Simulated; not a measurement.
# NaIn2: one candidate structure

Where does NaIn2 go from the start given, anatase type (I4_1/amd, No. 141)?

Computed with an electronic-structure code (DFT PBE, scalar-relativistic, plane waves, PAW, unless a step's input says otherwise).

1 further run of the same task is left out (it didn't finish).

## (1) The system as given

The structure is tetragonal, space group I4_1/amd (No. 141). The conventional cell has a = 5.322 Å, b = 5.322 Å, c = 13.377 Å, α = 90.00°, β = 90.00°, γ = 90.00°. Na (site symmetry -4m2) has 6 In at 2.72 to 2.76 Å as nearest neighbours. In (site symmetry 2mm) has 3 Na at 2.72 to 2.76 Å as nearest neighbours.

As a file:

```xyz
6
Lattice="-2.6609 2.6609 6.6884 2.6609 -2.6609 6.6884 2.6609 2.6609 -6.6884" Properties=species:S:1:pos:R:3 pbc="T T T"
Na    0.0000    0.0000    0.0000
Na    0.0000    2.6609    3.3442
In    0.0000    0.0000    2.7636
In    0.0000    2.6609    6.1078
In    0.0000    2.6609    0.5805
In    0.0000    0.0000   10.6131
```

## (2) Quick check of gap, pressure and forces

File input.yaml:

```yaml
crystal:
  lattice:
    - [-2.6608604286, 2.6608604286, 6.6883556452]
    - [2.6608604286, -2.6608604286, 6.6883556452]
    - [2.6608604286, 2.6608604286, -6.6883556452]
  atoms:
    - { symbol: Na, position: [0.0, 0.0, 0.0] }
    - { symbol: Na, position: [0.75, 0.25, 0.5] }
    - { symbol: In, position: [0.2066, 0.2066, 0.0] }
    - { symbol: In, position: [0.9566, 0.4566, 0.5] }
    - { symbol: In, position: [0.5434, 0.0434, 0.5] }
    - { symbol: In, position: [0.7934, 0.7934, 0.0] }
basis:
  ecutwfc: 420
kpoints:
  mp_grid: { grid: [6, 6, 6] }
hamiltonian:
  xc: pbe
scf:
  occupations: { method: gaussian, width: 0.1 }
  lower_state_search: "off"
output:
  forces: true
  stress: true
  eigenvalues: true
```

On the command line:

```sh
$ dft run input.yaml --threads 1 --pin off --max-ram 2560MiB --backend cpu --events-out ev --progress --plain --runs-dir out
```

Log, shortened:

```text
Warning: RAYON_NUM_THREADS=1 ignored (pool sized by the plan → 1); use --threads N
[...]
Pseudopotentials: kind: paw
Pseudopotential: Na, paw, valence charge 9, recommended cutoff 420 eV (normal), Na.paw
Pseudopotential: In, paw, valence charge 13, recommended cutoff 420 eV (normal), In.paw
Functional definition: PBE
[...]
Crystal: 6 atoms, lattice volume = 189.419 Å³
Basis set: ecut = 420 eV, 3663 PW (Γ), FFT grids on a1+a3, a2+a3, a3, exchange–correlation on 72×72×108 points (8 copies of the dense FFT grid, shifted against one another)
Bands: 42, of which v1, the nominal top of the filled ones, is band 35 counted from 1 (34 counted from 0)
Symmetry: 16 space group operations
[...]
SCF converged after 6 iterations
Free energy (F): -25360.349454 eV
[...]
E sigma→0 (E₀):  -25360.343886 eV
Entropy (-TS):   -0.011137 eV (-1.856 meV/atom)
Fermi energy:    5.735541 eV
[...]
--- Forces (eV/Å), atoms counted from 1 ---
  atom   1  Na     0.00000000     0.00000000     0.00000000
  atom   2  Na     0.00000000     0.00000000     0.00000000
  atom   3  In    -0.00000000     0.00000000     0.39849910
  atom   4  In     0.00000000     0.00000000     0.39849910
  atom   5  In    -0.00000000     0.00000000    -0.39849910
  atom   6  In     0.00000000    -0.00000000    -0.39849910
[...]
--- Stress (GPa, compression-positive) ---
        5.754354       0.000000       0.000000
        0.000000       5.754354       0.000000
        0.000000       0.000000       5.591437
  P = ⅓ Tr σ = 5.7000 GPa (57.000 kbar)
--- Band table (eV; the first three rows and the last of 30) ---
[...]
```

Wall time 9.5 s (1 thread of Intel Xeon at 2.60GHz (Ice Lake), shared host); peak memory 0.54 GiB.

From the probe: pressure 5.7 GPa, largest force 0.40 eV/Å, gap on this mesh none (metal). Stress or forces are large, so a loose relaxation on a coarse mesh comes first.

[end of part 1 of 3]
